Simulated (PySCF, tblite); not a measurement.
# C₆H₁₄S: changes of charge, part 3 of 3

tblite 0.8.0 and PySCF 2.14.0. Atoms count from 0.

## Step 13: Single point (C₆H₁₄S+ (doublet), CCC[S+]CCC): wB97X-D3(BJ)/ma-def2-TZVP in dimethylsulfoxide

Geometry: PBE0-D3(BJ)/def2-SVP.

Job settings and geometry (Å):

```
{"job": {"kind": "sp", "xc": "wB97X", "basis": "ma-def2-TZVP", "d3": "d3bj", "grid": 2, "solvent": "dimethylsulfoxide"}, "charge": 1, "multiplicity": 2}
C     -2.678106     0.964102    -0.234419
C     -1.838412    -0.186630    -0.762993
C     -1.389420    -1.161490     0.320840
S     -0.369852    -0.463357     1.622790
C      0.937078     0.411567     0.777800
C      1.867921    -0.522518    -0.017454
C      3.036952     0.268043    -0.584323
H     -3.022532     1.602080    -1.059823
H     -3.569905     0.601522     0.298831
H     -2.111528     1.607285     0.460954
H     -0.964107     0.176763    -1.327177
H     -2.419050    -0.789185    -1.480570
H     -0.787727    -1.995349    -0.093263
H     -2.236042    -1.609039     0.866529
H      1.479036     0.933716     1.581907
H      0.471301     1.167127     0.121420
H      1.298399    -1.000320    -0.830679
H      2.233987    -1.325956     0.641840
H      3.694635    -0.405015    -1.153476
H      2.697988     1.064015    -1.264136
H      3.640939     0.727686     0.211934
```

The log of the run:

```text
final grid: 154208 points
cycle   1  E = -635.3085024426  dE = -1.813e-03  |g| = 1.394e-02  |ddm| = 3.583e-01
cycle   2  E = -635.3086771396  dE = -1.747e-04  |g| = 7.615e-03  |ddm| = 8.354e-02
cycle   3  E = -635.3087128620  dE = -3.572e-05  |g| = 2.382e-03  |ddm| = 1.818e-02
cycle   4  E = -635.3087214983  dE = -8.636e-06  |g| = 8.877e-04  |ddm| = 1.471e-02
cycle   5  E = -635.3087224132  dE = -9.149e-07  |g| = 3.076e-04  |ddm| = 2.248e-03
cycle   6  E = -635.3087227391  dE = -3.259e-07  |g| = 1.803e-04  |ddm| = 1.212e-03
cycle   7  E = -635.3087229255  dE = -1.864e-07  |g| = 9.147e-05  |ddm| = 1.015e-03
cycle   8  E = -635.3087229743  dE = -4.881e-08  |g| = 5.461e-05  |ddm| = 4.427e-04
cycle   9  E = -635.3087229923  dE = -1.800e-08  |g| = 2.781e-05  |ddm| = 3.198e-04
cycle  10  E = -635.3087229975  dE = -5.243e-09  |g| = 1.206e-05  |ddm| = 1.793e-04
converged SCF energy = -635.3087229975
```

Run time: 53 s. Hardware: 1 thread of Arm Neoverse V2, shared host; peak memory 1.8 GiB.

## Step 14: Changes of charge: wB97X-D3(BJ)/ma-def2-TZVP

This step combines the energies above: geometries from PBE0-D3(BJ)/def2-SVP, zero-point and thermal terms from GFN2-xTB.

Job settings and geometry (Å):

```
{"job": {"kind": "rx", "dirs": [1], "geom": {"xc": "PBE0", "basis": "def2-SVP", "d3": "d3bj", "grid": 1}, "level": {"xc": "wB97X", "basis": "ma-def2-TZVP", "d3": "d3bj", "solvents": ["dimethylsulfoxide"]}}, "charge": 0, "multiplicity": 1}
C     -2.797025     1.028590    -0.140566
C     -1.910520    -0.057884    -0.724873
C     -1.371935    -1.043643     0.303498
S     -0.374348    -0.321972     1.640803
C      1.016167     0.396882     0.725780
C      1.902779    -0.604452     0.002450
C      3.103743     0.053238    -0.660624
H     -3.143498     1.725104    -0.918673
H     -3.687336     0.596661     0.344401
H     -2.255056     1.604581     0.624632
H     -1.066968     0.397975    -1.271786
H     -2.469391    -0.636763    -1.481019
H     -0.800519    -1.847923    -0.186291
H     -2.202646    -1.532029     0.839215
H      1.592580     0.930138     1.499549
H      0.646470     1.170176     0.031213
H      1.309343    -1.137619    -0.759437
H      2.231177    -1.370880     0.723731
H      3.723906    -0.685205    -1.190763
H      2.791865     0.813479    -1.394875
H      3.745562     0.555339     0.080993
```

Output (the driver's rows laid out field by field):

```text
ionisation and electron attachment, wB97X-D3(BJ)/ma-def2-TZVP // PBE0-D3(BJ)/def2-SVP

row 1
  change                  oxidation
  charge                  1
  multiplicity            2
  vertical_ev             8.3956
  vertical_s2             0.755
  formula                 C6H14S
  smiles                  CCC[S+]CCC
  kept                    yes
  pieces                  1
  point_group             C1
  adiabatic_electronic_ev 8.2898
  adiabatic_ev            8.2217
  free_energy_ev          8.196
  s2                      0.755
  bonds_moved             3 4 1.813 1.785; 2 3 1.818 1.795; 4 5 1.521 1.54; 2 12 1.101 1.109
  spin_on                 3 S 0.906
  charge_moved            3 S 0.643
  vertical_back_ev        8.2153
  relaxation_parent_ev    0.0745
  relaxation_ion_ev       0.1058
  reorganisation_ev       0.1803
  solution                solvent dimethylsulfoxide, absolute_potential_v 6.0253, solvation_parent_kj -14.83, solvation_ion_kj -224.27
```

Wall time 7.2 min (1 thread of Arm Neoverse V2, shared host); peak memory 1.8 GiB.

Energy taken up on oxidation, or given off on reduction (eV; adiabatic with zero-point energy):

```
                    change     product  vertical  adiabatic  free energy  reorganisation  ⟨S²⟩
oxidation (multiplicity 2)  CCC[S+]CCC      8.40       8.22         8.20            0.18  0.76
```

On oxidation to multiplicity 2 charge changes most on S3 (+0.64 e); the spin sits on S3 (0.91); the bond S3–C4 goes from 1.813 to 1.785 Å; the absolute potential is 6.03 V in dimethylsulfoxide.

## Step 15: Single point (C₆H₁₄S): wB97X-D3(BJ)/STO-3G

Geometry: PBE0-D3(BJ)/def2-SVP.

Settings changed since step 14:

```diff
@@ -1,2 +1,2 @@
-{"job": {"kind": "rx", "dirs": [1], "geom": {"xc": "PBE0", "basis": "def2-SVP", "d3": "d3bj", "grid": 1}, "level": {"xc": "wB97X", "basis": "ma-def2-TZVP", "d3": "d3bj", "solvents": ["dimethylsulfoxide"]}}, "charge": 0, "multiplicity": 1}
+{"job": {"kind": "sp", "xc": "wB97X", "basis": "STO-3G", "d3": "d3bj", "grid": 2}, "charge": 0, "multiplicity": 1}
 C     -2.797025     1.028590    -0.140566
```

The log of the run:

```text
coarse grid: 16824 points
cycle   1  E = -628.2555549008  dE =  4.716e-01  |g| = 2.645e-01  |ddm| = 5.370e+00
cycle   2  E = -628.2841879564  dE = -2.863e-02  |g| = 1.272e-01  |ddm| = 6.598e-01
cycle   3  E = -628.2891778204  dE = -4.990e-03  |g| = 2.187e-02  |ddm| = 1.979e-01
cycle   4  E = -628.2893751869  dE = -1.974e-04  |g| = 3.433e-03  |ddm| = 4.119e-02
cycle   5  E = -628.2893806521  dE = -5.465e-06  |g| = 3.686e-04  |ddm| = 7.901e-03
final grid: 154208 points
cycle   6  E = -628.2740699870  dE = -5.025e-06  |g| = 6.157e-04  |ddm| = 5.690e-03
cycle   7  E = -628.2740701546  dE = -1.676e-07  |g| = 2.007e-04  |ddm| = 1.260e-03
cycle   8  E = -628.2740701681  dE = -1.349e-08  |g| = 6.832e-05  |ddm| = 3.707e-04
cycle   9  E = -628.2740701698  dE = -1.742e-09  |g| = 4.233e-06  |ddm| = 1.210e-04
converged SCF energy = -628.2740701698
```

Run time: 2.2 s. Hardware: 1 thread of Arm Neoverse V2, shared host; peak memory 0.85 GiB.

A normal end doesn't make this result sound: the basis STO-3G is minimal.

## Step 16: Single point (C₆H₁₄S+ (doublet)): wB97X-D3(BJ)/STO-3G

Geometry: PBE0-D3(BJ)/def2-SVP, that of another charge or spin state.

Settings changed since step 15:

```diff
@@ -1,2 +1,2 @@
-{"job": {"kind": "sp", "xc": "wB97X", "basis": "STO-3G", "d3": "d3bj", "grid": 2}, "charge": 0, "multiplicity": 1}
+{"job": {"kind": "sp", "xc": "wB97X", "basis": "STO-3G", "d3": "d3bj", "grid": 2}, "charge": 1, "multiplicity": 2}
 C     -2.797025     1.028590    -0.140566
```

The log of the run:

```text
final grid: 154208 points
cycle   1  E = -628.0405913376  dE = -4.676e-02  |g| = 5.773e-02  |ddm| = 5.500e-01
cycle   2  E = -628.0432000170  dE = -2.609e-03  |g| = 2.843e-02  |ddm| = 1.367e-01
cycle   3  E = -628.0437911289  dE = -5.911e-04  |g| = 5.560e-03  |ddm| = 4.587e-02
cycle   4  E = -628.0438446601  dE = -5.353e-05  |g| = 2.416e-03  |ddm| = 1.262e-02
cycle   5  E = -628.0438647542  dE = -2.009e-05  |g| = 5.943e-04  |ddm| = 1.188e-02
cycle   6  E = -628.0438656508  dE = -8.966e-07  |g| = 2.173e-04  |ddm| = 2.379e-03
cycle   7  E = -628.0438657505  dE = -9.975e-08  |g| = 4.171e-05  |ddm| = 9.296e-04
cycle   8  E = -628.0438657556  dE = -5.060e-09  |g| = 1.110e-05  |ddm| = 1.934e-04
converged SCF energy = -628.0438657556
```

Wall time 4.3 s (1 thread of Arm Neoverse V2, shared host); peak memory 0.85 GiB.

It converged, yet the result is unsound: the basis STO-3G is minimal.

## Step 17: Single point (C6H14S): wB97X-D3(BJ)/STO-3G

Geometry: PBE0-D3(BJ)/def2-SVP, that of another charge or spin state.

Job settings and geometry (Å):

```
{"job": {"kind": "sp", "xc": "wB97X", "basis": "STO-3G", "d3": "d3bj", "grid": 2}, "charge": 0, "multiplicity": 1}
C     -2.678106     0.964102    -0.234419
C     -1.838412    -0.186630    -0.762993
C     -1.389420    -1.161490     0.320840
S     -0.369852    -0.463357     1.622790
C      0.937078     0.411567     0.777800
C      1.867921    -0.522518    -0.017454
C      3.036952     0.268043    -0.584323
H     -3.022532     1.602080    -1.059823
H     -3.569905     0.601522     0.298831
H     -2.111528     1.607285     0.460954
H     -0.964107     0.176763    -1.327177
H     -2.419050    -0.789185    -1.480570
H     -0.787727    -1.995349    -0.093263
H     -2.236042    -1.609039     0.866529
H      1.479036     0.933716     1.581907
H      0.471301     1.167127     0.121420
H      1.298399    -1.000320    -0.830679
H      2.233987    -1.325956     0.641840
H      3.694635    -0.405015    -1.153476
H      2.697988     1.064015    -1.264136
H      3.640939     0.727686     0.211934
```

The log of the run:

```text
coarse grid: 16824 points
cycle   1  E = -628.2504801393  dE =  5.245e-01  |g| = 2.651e-01  |ddm| = 5.379e+00
cycle   2  E = -628.2796825721  dE = -2.920e-02  |g| = 1.193e-01  |ddm| = 6.538e-01
cycle   3  E = -628.2840116593  dE = -4.329e-03  |g| = 2.191e-02  |ddm| = 1.865e-01
cycle   4  E = -628.2842057647  dE = -1.941e-04  |g| = 3.384e-03  |ddm| = 4.077e-02
cycle   5  E = -628.2842109447  dE = -5.180e-06  |g| = 4.359e-04  |ddm| = 7.746e-03
final grid: 154208 points
cycle   6  E = -628.2690126372  dE = -5.157e-06  |g| = 6.572e-04  |ddm| = 5.857e-03
cycle   7  E = -628.2690128223  dE = -1.850e-07  |g| = 2.295e-04  |ddm| = 1.365e-03
cycle   8  E = -628.2690128397  dE = -1.743e-08  |g| = 7.190e-05  |ddm| = 4.056e-04
cycle   9  E = -628.2690128418  dE = -2.070e-09  |g| = 5.619e-06  |ddm| = 1.418e-04
converged SCF energy = -628.2690128418
```

It took 2.3 s on 1 thread of Arm Neoverse V2, shared host; peak memory 0.85 GiB.

A normal end doesn't make this result sound: the basis STO-3G is minimal.

## Step 18: Single point (C6H14S+ (doublet), CCC[S+]CCC): wB97X-D3(BJ)/STO-3G

Geometry: PBE0-D3(BJ)/def2-SVP.

Settings changed since step 17:

```diff
@@ -1,2 +1,2 @@
-{"job": {"kind": "sp", "xc": "wB97X", "basis": "STO-3G", "d3": "d3bj", "grid": 2}, "charge": 0, "multiplicity": 1}
+{"job": {"kind": "sp", "xc": "wB97X", "basis": "STO-3G", "d3": "d3bj", "grid": 2}, "charge": 1, "multiplicity": 2}
 C     -2.678106     0.964102    -0.234419
```

The log of the run:

```text
final grid: 154208 points
cycle   1  E = -628.0422107260  dE = -4.545e-02  |g| = 5.294e-02  |ddm| = 5.381e-01
cycle   2  E = -628.0444669844  dE = -2.256e-03  |g| = 2.450e-02  |ddm| = 1.231e-01
cycle   3  E = -628.0449084417  dE = -4.415e-04  |g| = 5.167e-03  |ddm| = 4.024e-02
cycle   4  E = -628.0449542257  dE = -4.578e-05  |g| = 2.209e-03  |ddm| = 1.180e-02
cycle   5  E = -628.0449701760  dE = -1.595e-05  |g| = 5.171e-04  |ddm| = 1.059e-02
cycle   6  E = -628.0449708458  dE = -6.698e-07  |g| = 1.893e-04  |ddm| = 2.073e-03
cycle   7  E = -628.0449709138  dE = -6.804e-08  |g| = 3.640e-05  |ddm| = 7.430e-04
cycle   8  E = -628.0449709175  dE = -3.678e-09  |g| = 9.347e-06  |ddm| = 1.668e-04
converged SCF energy = -628.0449709175
```

It took 4.3 s on 1 thread of Arm Neoverse V2, shared host; peak memory 0.49 GiB.

The run ended normally, but its values are not to be used for the molecule: the basis STO-3G is minimal.

## Step 19: Changes of charge: wB97X-D3(BJ)/STO-3G

This step combines the energies above: geometries from PBE0-D3(BJ)/def2-SVP, zero-point and thermal terms from GFN2-xTB.

Job settings and geometry (Å):

```
{"job": {"kind": "rx", "dirs": [1], "geom": {"xc": "PBE0", "basis": "def2-SVP", "d3": "d3bj", "grid": 1}, "level": {"xc": "wB97X", "basis": "STO-3G", "d3": "d3bj"}}, "charge": 0, "multiplicity": 1}
C     -2.797025     1.028590    -0.140566
C     -1.910520    -0.057884    -0.724873
C     -1.371935    -1.043643     0.303498
S     -0.374348    -0.321972     1.640803
C      1.016167     0.396882     0.725780
C      1.902779    -0.604452     0.002450
C      3.103743     0.053238    -0.660624
H     -3.143498     1.725104    -0.918673
H     -3.687336     0.596661     0.344401
H     -2.255056     1.604581     0.624632
H     -1.066968     0.397975    -1.271786
H     -2.469391    -0.636763    -1.481019
H     -0.800519    -1.847923    -0.186291
H     -2.202646    -1.532029     0.839215
H      1.592580     0.930138     1.499549
H      0.646470     1.170176     0.031213
H      1.309343    -1.137619    -0.759437
H      2.231177    -1.370880     0.723731
H      3.723906    -0.685205    -1.190763
H      2.791865     0.813479    -1.394875
H      3.745562     0.555339     0.080993
```

Output (the driver's rows laid out field by field):

```text
ionisation and electron attachment, wB97X-D3(BJ)/STO-3G // PBE0-D3(BJ)/def2-SVP

row 1
  change                  oxidation
  charge                  1
  multiplicity            2
  vertical_ev             6.2642
  vertical_s2             0.752
  formula                 C6H14S
  smiles                  CCC[S+]CCC
  kept                    yes
  pieces                  1
  point_group             C1
  adiabatic_electronic_ev 6.2341
  adiabatic_ev            6.166
  free_energy_ev          6.1403
  s2                      0.752
  bonds_moved             3 4 1.813 1.785; 2 3 1.818 1.795; 4 5 1.521 1.54; 2 12 1.101 1.109
  vertical_back_ev        6.0965
  relaxation_parent_ev    0.1376
  relaxation_ion_ev       0.0301
  reorganisation_ev       0.1677
```

Wall time 13 s (1 thread of Arm Neoverse V2, shared host); peak memory 0.49 GiB.

Diagnosis: the input is at fault (the basis is minimal or nearly so), so its values are no properties of the molecule.

## Step 20: Summary of results

The summary covers parts 1 to 3.

```
                                     quantity                                value
    strongest single infrared mode (GFN2-xTB)                 3038 cm⁻¹, 47 km/mol
                 zero-point energy (GFN2-xTB)                       117.6 kcal/mol
                                  point group                                   C1
         rotational constants (main isotopes)                 3.31, 1.07, 0.95 GHz
ionisation energy (wB97X-D3(BJ)/ma-def2-TZVP)  vertical 8.40 eV, adiabatic 8.22 eV
                                         runs   0 failed, 5 ended on unsound input
```

What this shows: No mode is imaginary among the 57: a minimum at this level. Unscaled tight-binding wavenumbers are off by several per cent, some by more. Its intensities can rank the bands wrongly. Relaxing lowered the energy by 0.065 eV in 3 steps; the close pair that moved most is C0–H8, from 1.088 to 1.102 Å (PBE0/def2-SVP). No frequency check was run at this level, so the end point may be a saddle. At wB97X-D3(BJ)/ma-def2-TZVP, relaxation with the zero-point term after oxidation moves the energy taken up from 8.40 eV (vertical) to 8.22 eV (adiabatic, with zero-point energy).
